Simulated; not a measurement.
**Fe3S: a trial structure relaxed**

Where does Fe3S go from the start given, Cu3Au (L1_2) type (Pm-3m, No. 221)?

Program: an electronic-structure code. Level of theory: DFT PBE, scalar-relativistic, plane waves, PAW. These are calculated values, not measurements.

**1. Starting point**

Symmetry: Pm-3m, No. 221, cubic system. Conventional cell: a = 3.583 Å, b = 3.583 Å, c = 3.583 Å, α = 90.00°, β = 90.00°, γ = 90.00°. Fe (site symmetry 4/mmm) has 8 Fe at 2.53 Å and 4 S at 2.53 Å as nearest neighbours. S (site symmetry m-3m) has 12 Fe at 2.53 Å as nearest neighbours.

Coordinates:

```cif
data_structure
_symmetry_space_group_name_H-M 'P 1'
_symmetry_Int_Tables_number 1
_cell_length_a 3.5832
_cell_length_b 3.5832
_cell_length_c 3.5832
_cell_angle_alpha 90.000
_cell_angle_beta 90.000
_cell_angle_gamma 90.000
_cell_volume 46.00
loop_
_atom_site_label
_atom_site_type_symbol
_atom_site_fract_x
_atom_site_fract_y
_atom_site_fract_z
_atom_site_occupancy
Fe1 Fe 0.00000 0.50000 0.50000 1
Fe2 Fe 0.50000 0.00000 0.50000 1
Fe3 Fe 0.50000 0.50000 0.00000 1
S1 S 0.00000 0.00000 0.00000 1
```

**2. Probe: one point at the start**

Contents of input.yaml:

```yaml
crystal:
  lattice:
    - [3.5831621625, 0.0, 0.0]
    - [0.0, 3.5831621625, 0.0]
    - [0.0, 0.0, 3.5831621625]
  atoms:
    - { symbol: Fe, position: [0.0, 0.5, 0.5], spin: 4.0 }
    - { symbol: Fe, position: [0.5, 0.0, 0.5], spin: 4.0 }
    - { symbol: Fe, position: [0.5, 0.5, 0.0], spin: 4.0 }
    - { symbol: S, position: [0.0, 0.0, 0.0] }
basis:
  ecutwfc: 420
kpoints:
  mp_grid: { grid: [6, 6, 6] }
hamiltonian:
  xc: pbe
scf:
  occupations: { method: gaussian, width: 0.1 }
  lower_state_search: "off"
output:
  forces: true
  stress: true
  eigenvalues: true
  populations: true
magnetization:
  spin_polarized: true
```

Launch:

```console
> dft run input.yaml --threads 1 --pin off --max-ram 2560MiB --backend cpu --events-out ev --progress --plain --runs-dir out
```

Standard output (excerpt; [...] marks lines left out):

```text
[...]
SCF converged after 10 iterations
Magnetization: 8.4130 μB (31.2065 up, 22.7935 down)
Absolute magnetization: 8.5156 μB (∫|ρ↑−ρ↓|, with the PAW one-centre terms)
Spin contamination: 0.0885 ħ² per cell (⟨S²⟩ above its minimum at these occupations)
Per-site moments (μB) at R_I (Å): [(2.7177041748108297, 1.0451422835678568), (2.717704174810829, 1.0451422835678568), (2.717704174810832, 1.0451422835678568), (0.17203720733520825, 1.0451422835678568)]
Free energy (F): -14342.808470 eV
[...]
E sigma→0 (E₀):  -14342.801608 eV
Entropy (-TS):   -0.013724 eV (-3.431 meV/atom)
Fermi energy:    18.393454 eV
[...]
--- Forces (eV/Å), atoms counted from 1 ---
  atom   1  Fe     0.00000000    -0.00000000     0.00000000
  atom   2  Fe    -0.00000000    -0.00000000     0.00000000
  atom   3  Fe    -0.00000000    -0.00000000    -0.00000000
  atom   4  S     -0.00000000    -0.00000000     0.00000000
[...]
--- Stress (GPa, compression-positive) ---
       10.712152      -0.000000       0.000000
        0.000000      10.712152       0.000000
        0.000000       0.000000      10.712152
  P = ⅓ Tr σ = 10.7122 GPa (107.122 kbar)
--- Band table (eV; the first three rows and the last of 40) ---
[...]
--- Löwdin populations: 4 sites ---
  site symbol       q [e]    m [muB]
     0     Fe     15.6311     2.7391
     1     Fe     15.6311     2.7391
     2     Fe     15.6311     2.7391
     3      S      6.3598     0.2890
  spilling = 0.013832 (of n_electrons = 54.000000)
```

Wall time 4.1 s (1 thread of Arm Neoverse V2, shared host); peak memory 0.33 GiB.

Site by site:

```
atom  moment in the atom's sphere (μB)  Löwdin electrons
 Fe1                              2.72             15.63
 Fe2                              2.72             15.63
 Fe3                              2.72             15.63
  S4                              0.17              6.36
```

The Löwdin counts miss 0.75 of the 54 electrons, which the atomic orbitals do not span, so they are no charges.

From the probe: pressure 10.7 GPa, largest force 0.00 eV/Å, gap on this mesh none (metal). With stress or forces this large, a rough relaxation on a coarse mesh goes ahead of the careful one.

**3. Rough relaxation on the coarse mesh**

Contents of input.yaml:

```yaml
crystal:
  lattice:
    - [3.5831621625, 0.0, 0.0]
    - [0.0, 3.5831621625, 0.0]
    - [0.0, 0.0, 3.5831621625]
  atoms:
    - { symbol: Fe, position: [0.0, 0.5, 0.5], spin: 2.99 }
    - { symbol: Fe, position: [0.5, 0.0, 0.5], spin: 2.99 }
    - { symbol: Fe, position: [0.5, 0.5, 0.0], spin: 2.99 }
    - { symbol: S, position: [0.0, 0.0, 0.0], spin: 0.19 }
basis:
  ecutwfc: 420
kpoints:
  mp_grid: { grid: [6, 6, 6] }
hamiltonian:
  xc: pbe
scf:
  occupations: { method: gaussian, width: 0.1 }
  lower_state_search: "off"
output:
  forces: true
  stress: true
  eigenvalues: true
  populations: true
magnetization:
  spin_polarized: true
relax:
  adjacent_minimum: "off"
  f_tol: 0.04
  max_steps: 70
  cell: { stress_tol: 0.4 }
```

Launch:

```console
> dft run input.yaml --threads 1 --pin off --max-ram 2560MiB --backend cpu --events-out ev --progress --plain --runs-dir out
```

Standard output:

```text
Warning: RAYON_NUM_THREADS=1 ignored (pool sized by the plan → 1); use --threads N
Engine: dft, aarch64-unknown-linux-gnu
Pseudopotentials: kind: paw
Pseudopotential: Fe, paw, valence charge 16, recommended cutoff 420 eV (normal), Fe.paw
Pseudopotential: S, paw, valence charge 6, recommended cutoff 420 eV (normal), S.paw
Functional definition: PBE
  parameter kappa = 0.804
  parameter beta = 0.06672455060314922
  exchange = pbe_x(kappa = kappa, mu = beta*pi^2/3)
  correlation = pbe_c(beta = beta)
Crystal: 4 atoms, lattice volume = 46.004 Å³
Basis set: ecut = 420 eV, 895 PW (Γ), exchange–correlation on 48×48×48 points (8 copies of the dense FFT grid, shifted against one another)
Bands: 38, of which v1, the nominal top of the filled ones, is band 27 counted from 1 (26 counted from 0)
Symmetry: 48 space group operations
Space group: Pm-3m (ITA 221), of the structure as read, at distance tolerance 3.6e-5 Å
Magnetic group: BNS 221.92 (UNI 1594), of the structure as read, at distance tolerance 3.6e-5 Å
k-points: 20 of 216
Non-local potential: Fe, projectors of the file, l = 0: 3, l = 1: 2, l = 2: 3, l = 3: 1
Non-local potential: S, projectors of the file, l = 0: 2, l = 1: 2, l = 2: 2
PAW form: soft (Blöchl's): semilocal exchange-correlation on the pseudo side does not see the compensation charge
PAW one-centre angular grid: Fe, 590 points (default); XC on 64 Gauss nodes
PAW one-centre angular grid: S, 110 points (default); XC on 64 Gauss nodes
Initial density: superposition of atomic densities (chi_scale 0.1, normalization cell, long waves kept (reshape's long-wave potential 0.00 eV rms))
Starting moments: Σ|m| = 9.16 μB on 4 of 4 sites
Initial wavefunctions: pseudopotential atomic-orbital guess
Functional: x = pbe(κ = 0.804, μ = 0.2195149727645171), c = pbe(β = 0.06672455060314922)
SCF iter   1: F=—  HF=-14344.871349 eV  |F-HF|=—  |Δ(HF+E_count)|=         —  Δρ=1.06e-1 (↑5.26e-2 ↓1.06e-1)  dr2=1.41e1  dr2_m=7.31e-1  M=7.086 μB ∫|m|=7.116 μB  β_m=0.30  ethr=3.10e-3  ⟨swp⟩=5.6  Hψ=5421  notcnv=0
preconditioner: auto → Kerker (q_TF=auto, 2.802 Å⁻¹)  [metal: Δε(μ)=0.038 eV  Ē_g=8.576 eV  σ=0.100 eV  W_gap=0.20  n_scr=18 (ndim 8)  ℏωp=30.0 eV  f_vac=0.000  D(μ)=6.27/eV (n_scr^D=92)]
spin=Collinear: Kerker preconditioning applied to the charge; magnetization (m = ρ↑ − ρ↓) channel mixes plain (no charge-response kernel on spin).
SCF iter   2: F=—  HF=-14343.106187 eV  |F-HF|=—  |Δ(HF+E_count)|=    1.77e0  Δρ=3.54e-2 (↑2.59e-2 ↓3.54e-2)  dr2=2.66e0  dr2_m=1.14e-1  M=7.819 μB ∫|m|=7.847 μB  β_m=0.30  ethr=3.10e-3  ⟨swp⟩=3.5  Hψ=3091  notcnv=0  defer=108
SCF iter   3: F=—  HF=-14342.819789 eV  |F-HF|=—  |Δ(HF+E_count)|=   2.86e-1  Δρ=2.55e-2 (↑1.57e-2 ↓2.55e-2)  dr2=8.33e-1  dr2_m=6.92e-2  M=8.122 μB ∫|m|=8.157 μB  β_m=0.30  ethr=3.10e-3  ⟨swp⟩=2.0  Hψ=2116  notcnv=0  defer=108
SCF iter   4: F=—  HF=-14342.700730 eV  |F-HF|=—  |Δ(HF+E_count)|=   1.19e-1  Δρ=1.74e-2 (↑1.32e-2 ↓1.74e-2)  dr2=6.43e-2  dr2_m=8.67e-2  M=8.299 μB ∫|m|=8.342 μB  β_m=0.30  ethr=1.54e-3  ⟨swp⟩=2.9  Hψ=2479  notcnv=0  defer=108
SCF iter   5: F=—  HF=-14342.742540 eV  |F-HF|=—  |Δ(HF+E_count)|=   4.18e-2  Δρ=1.27e-2 (↑1.21e-2 ↓1.27e-2)  dr2=2.25e-2  dr2_m=6.03e-2  M=8.330 μB ∫|m|=8.385 μB  β_m=1.00  ethr=1.19e-4  ⟨swp⟩=2.0  Hψ=2086  notcnv=0  defer=109
SCF iter   6: F=—  HF=-14342.761569 eV  |F-HF|=—  |Δ(HF+E_count)|=   1.90e-2  Δρ=3.01e-3 (↑3.01e-3 ↓2.00e-3)  dr2=1.06e-3  dr2_m=1.99e-3  M=8.338 μB ∫|m|=8.426 μB  β_m=1.00  ethr=4.16e-5  ⟨swp⟩=2.0  Hψ=2735  notcnv=0  defer=109
SCF iter   7: F=—  HF=-14342.780637 eV  |F-HF|=—  |Δ(HF+E_count)|=   1.91e-2  Δρ=1.82e-3 (↑1.82e-3 ↓8.43e-4)  dr2=6.77e-4  dr2_m=4.50e-4  M=8.354 μB ∫|m|=8.451 μB  β_m=0.30  ethr=1.97e-6  ⟨swp⟩=2.0  Hψ=2384  notcnv=0  defer=109
Mixer restart at iter 7: flushing history
spin-set hold released at iteration 7 (site moments contracting): the magnetisation degrees of freedom join the quasi-Newton model from the next iteration; the mixer history was flushed
SCF iter   8: F=—  HF=-14342.794052 eV  |F-HF|=—  |Δ(HF+E_count)|=   1.34e-2  Δρ=1.85e-3 (↑1.85e-3 ↓8.87e-4)  dr2=4.70e-4  dr2_m=6.22e-4  M=8.367 μB ∫|m|=8.465 μB  β_m=0.65  ethr=1.25e-6  ⟨swp⟩=2.0  Hψ=2354  notcnv=0  defer=109
SCF iter   9: F=—  HF=-14342.808382 eV  |F-HF|=—  |Δ(HF+E_count)|=   1.43e-2  Δρ=9.66e-4 (↑6.86e-4 ↓9.66e-4)  dr2=1.16e-4  dr2_m=2.73e-4  M=8.409 μB ∫|m|=8.510 μB  β_m=0.82  ethr=8.70e-7  ⟨swp⟩=2.1  Hψ=2657  notcnv=0  defer=109
SCF iter  10: F=—  HF=-14342.808533 eV  |F-HF|=—  |Δ(HF+E_count)|=   1.51e-4  Δρ=5.78e-4 (↑5.78e-4 ↓3.24e-4)  dr2=2.21e-4  dr2_m=7.98e-6  M=8.411 μB ∫|m|=8.513 μB  β_m=0.65  ethr=2.14e-7  ⟨swp⟩=2.0  Hψ=2460  notcnv=0  defer=109
SCF iter  11: F=—  HF=-14342.808458 eV  |F-HF|=—  |Δ(HF+E_count)|=   7.48e-5  Δρ=9.59e-5 (↑5.33e-5 ↓9.59e-5)  dr2=7.76e-6  dr2_m=2.86e-7  M=8.413 μB ∫|m|=8.516 μB  β_m=0.70  ethr=2.14e-7  ⟨swp⟩=2.0  Hψ=2396  notcnv=0  defer=109
SCF iter  12: F=—  HF=-14342.808470 eV  |F-HF|=—  |Δ(HF+E_count)|=   1.18e-5  Δρ=2.36e-5 (↑1.70e-5 ↓2.36e-5)  dr2=6.11e-7  dr2_m=2.08e-8  M=8.413 μB ∫|m|=8.516 μB  β_m=0.80  ethr=1.44e-8  ⟨swp⟩=2.0  Hψ=1671  notcnv=0  defer=109
iter 13 did not close the SCF: its close was put off until two iterations running show no level that it waits for move by more than its bar (scf_convergence_deferred on its scf_iter line)
SCF iter  13: F=-14342.808470 eV  HF=-14342.808470 eV  |F-HF|=1.45e-8  |Δ(HF+E_count)|=   5.93e-8  Δρ=7.66e-6 (↑6.75e-6 ↓7.66e-6)  dr2=4.66e-8  dr2_m=1.16e-9  M=8.413 μB ∫|m|=8.516 μB  β_m=0.90  ethr=1.85e-10  ⟨swp⟩=8.5  Hψ=6399  notcnv=0
iter 14 did not close the SCF: its close was put off until two iterations running show no level that it waits for move by more than its bar (scf_convergence_deferred on its scf_iter line)
SCF iter  14: F=-14342.808470 eV  HF=-14342.808470 eV  |F-HF|=8.29e-10  |Δ(HF+E_count)|=   6.34e-9  Δρ=1.20e-6 (↑1.11e-6 ↓1.20e-6)  dr2=1.44e-9  dr2_m=2.35e-10  M=8.413 μB ∫|m|=8.516 μB  β_m=0.88  ethr=8.64e-11  ⟨swp⟩=2.0  Hψ=4286  notcnv=0
SCF iter  15: F=-14342.808470 eV  HF=-14342.808470 eV  |F-HF|=2.58e-10  |Δ(HF+E_count)|=  9.46e-11  Δρ=5.65e-7 (↑4.38e-7 ↓5.65e-7)  dr2=3.76e-10  dr2_m=5.59e-12  M=8.413 μB ∫|m|=8.516 μB  ethr=2.67e-12  ⟨swp⟩=1.1  Hψ=3610  notcnv=0
SCF 1 converged in 15 iterations: F = -14342.808470 eV  dr2 = 3.76e-10
relax step   1: F+E_penalty+E_count = -14342.80846958 eV  Δ(F+E_penalty+E_count) = +0.000e0 eV  max|allowed force component| = 4.944e-29 eV/Å  Δτ_max = 0.0000 Å  P = +10.712 GPa  Ω = 46.004 Å³  (15 SCF iters, dr2 threshold 1.00e-7 eV, accepted)
[... 16 lines left out ...]
relax step   2: F+E_penalty+E_count = -14342.88449299 eV  Δ(F+E_penalty+E_count) = -7.602e-2 eV  max|allowed force component| = 2.327e-29 eV/Å  Δτ_max = 0.0000 Å  P = +4.988 GPa  Ω = 47.583 Å³  energy of the carried Pulay correction = -8.752e-4 eV  (7 SCF iters, dr2 threshold 4.00e-7 eV, accepted)
[... 16 lines left out ...]
relax step   3: F+E_penalty+E_count = -14342.90650640 eV  Δ(F+E_penalty+E_count) = -2.201e-2 eV  max|allowed force component| = 8.073e-29 eV/Å  Δτ_max = 0.0000 Å  P = +0.110 GPa  Ω = 49.050 Å³  energy of the carried Pulay correction = -1.662e-3 eV  (8 SCF iters, dr2 threshold 4.00e-7 eV, accepted)
[... 13 lines left out ...]
relax step   4: F+E_penalty+E_count = -14342.90841910 eV  Δ(F+E_penalty+E_count) = -1.913e-3 eV  max|allowed force component| = 4.497e-29 eV/Å  Δτ_max = 0.0000 Å  P = +0.172 GPa  Ω = 49.050 Å³  stress off target by 1.72e-1 GPa  SCF on the basis re-selected at this cell (its energy is not comparable with the rows above)  (7 SCF iters)
basis re-selected at this cell: Δ(F+E_penalty+E_count) = -1.913e-3 eV, ΔP = +0.062 GPa vs the last step (what re-selecting the basis moved, of the pressure what is left beyond the Pulay correction that the steps carried, after the strain that the cell walked since its last selection, with what the two solves' SCF thresholds leave and, on support functions, any second-order correction that the steps lacked; it is no measure of the basis error at this ecutwfc). The dense FFT grid was sized anew with the basis: this SCF ran on 25×25×25 points, the steps before it on 24×24×24, so part of this shift can come from that change (see relax.cell in the input reference). This SCF's stress stands 1.72e-1 GPa from its target on what of the cell is left free (relax.cell.stress_tol is 4.00e-1 GPa) and its largest allowed force component is 4.50e-29 eV/Å (relax.f_tol is 4.00e-2 eV/Å): within both
SCF converged after 7 iterations
Magnetization: 8.6142 μB (31.3071 up, 22.6929 down)
Absolute magnetization: 8.7346 μB (∫|ρ↑−ρ↓|, with the PAW one-centre terms)
Spin contamination: 0.0997 ħ² per cell (⟨S²⟩ above its minimum at these occupations)
Per-site moments (μB) at R_I (Å): [(2.7911498117363345, 1.0677127287987196), (2.791149811736335, 1.0677127287987196), (2.7911498117363323, 1.0677127287987196), (0.1755126464993534, 1.0677127287987196)]
Free energy (F): -14342.908419 eV
Harris-Foulkes:  -14342.908419 eV  (|F-HF|=1.11e-10)
Internal energy: -14342.895024 eV  (E = F + TS)
E sigma→0 (E₀):  -14342.901722 eV
Entropy (-TS):   -0.013395 eV (-3.349 meV/atom)
Fermi energy:    17.092011 eV
--- Per-component energies (eV) ---
  E_band       = -677.008155
  E_kinetic    = 1156.279462
  E_local      = -7194.019360  (includes V_loc(G=0)·N_el)
  E_nonlocal   = 700.490172
  E_hartree    = 3058.333612
  E_xc         = -448.324912
  E_vxc        = -539.747048  (∫ρ·V_xc dr)
  E_paw        = -4709.035407  (= ΣΔE_a)
  E_vpaw       = -916.680554  (= ΣTr[D̂ρ^β])
  E_aug_tail   = 0.002474  (compensation charges beyond the density's cutoff)
  E_ewald      = -6906.621065
  E_smearing   = -0.013395  (= −TS)
  E_closure    = 0.000000  (closes the sum)
  Σ components = -14342.908419   (vs F -14342.908419, Δ=0.00e0)
--- Forces (eV/Å), atoms counted from 1 ---
  atom   1  Fe     0.00000000    -0.00000000     0.00000000
  atom   2  Fe     0.00000000     0.00000000     0.00000000
  atom   3  Fe    -0.00000000    -0.00000000     0.00000000
  atom   4  S      0.00000000     0.00000000     0.00000000
  max |Σ_I F_I| component: 6.00e-29 eV/Å
--- Stress (GPa, compression-positive) ---
        0.171984       0.000000      -0.000000
        0.000000       0.171984       0.000000
       -0.000000       0.000000       0.171984
  P = ⅓ Tr σ = 0.1720 GPa (1.720 kbar)
--- Band table (eV; the first three rows and the last of 40) ---
  k-point 0 ↑: bands = ["-71.6204", "-71.5671", "-71.5671", "-37.7688", "-37.7688", "-37.7688", "-37.6708", "-37.6708", "-37.6708", "-37.5304", "-37.5304", "-37.5304", "1.0720", "10.8663", "12.3157", "12.3157", "12.3157", "12.3281", "12.3281", "12.6555", "12.6555", "12.6555", "14.5163", "14.5163", "14.5163", "15.3584", "15.3584", "15.6437", "16.0787", "16.4056", "16.4056", "16.4056", "22.4606", "22.4606", "23.6246", "23.6246", "23.6246", "28.5079"]
[... 3 lines left out ...]
--- Relaxed structure (3 steps of the walk, 3 accepted, 1 SCFs on fresh bases) ---
  F+E_penalty+E_count = -14342.90841910 eV   max|allowed force component| = 4.497e-29 eV/Å   (the final SCF, on the basis selected at the relaxed cell)
  cell:  # Å, volume = 49.0497 Å³
    - [3.660542598267966, 1.4444474582904269e-34, -3.209883240645393e-34]
    - [1.4444474582904269e-34, 3.660542598267966, 6.419766481290786e-35]
    - [-1.925929944387236e-34, 6.419766481290786e-35, 3.660542598267966]
  atoms:
    - { symbol: Fe, position: [1.1197802021929584e-35, 0.49999999999999994, 0.49999999999999994] }
    - { symbol: Fe, position: [0.49999999999999994, 2.4495191922908304e-36, 0.49999999999999994] }
    - { symbol: Fe, position: [0.49999999999999994, 0.49999999999999994, 2.8694367681328243e-36] }
    - { symbol: S, position: [2.2395604043908034e-36, -4.899038384557461e-37, -2.1695741417503128e-36] }
--- Löwdin populations: 4 sites ---
  site symbol       q [e]    m [muB]
     0     Fe     15.6134     2.8115
     1     Fe     15.6134     2.8115
     2     Fe     15.6134     2.8115
     3      S      6.4280     0.2838
  spilling = 0.013552 (of n_electrons = 54.000000)
```

Wall time 16 s (1 thread of Arm Neoverse V2, shared host); peak memory 0.34 GiB.

Step by step:

```
step  E - E(step 1) (eV/cell)  largest force component (eV/Å)  pressure (GPa)  volume (Å³)
   1                   0.0000                          0.0000           10.71        46.00
   2                  -0.0760                          0.0000            4.99        47.58
   3                  -0.0980                          0.0000            0.11        49.05
   4                  -0.0999                          0.0000            0.17        49.05
```

Step 1 is the start. Step 4 repeats the geometry before it on a plane-wave basis chosen anew for that cell, so its energy need not be comparable with the rows above.

|  | before | after | change |
| --- | --- | --- | --- |
| a (Å) | 3.583 | 3.661 | +2.2 % |
| b (Å) | 3.583 | 3.661 | +2.2 % |
| c (Å) | 3.583 | 3.661 | +2.2 % |
| volume (Å³/atom) | 11.50 | 12.26 | +6.6 % |
| shortest distance (Å) | 2.534 | 2.588 | +2.2 % |
| space group (0.01 Å) | Pm-3m | Pm-3m | same |

Forces and stress were held to the start's 48 operations: a distortion of lower symmetry was not tested.

By site:

```csv
atom,moment in the atom's sphere (μB),Löwdin electrons
Fe1,2.79,15.61
Fe2,2.79,15.61
Fe3,2.79,15.61
S4,0.18,6.43
```

The Löwdin counts miss 0.73 of the 54 electrons, which the atomic orbitals do not span, so they are no charges.

(Part 1 of 3 ends here.)
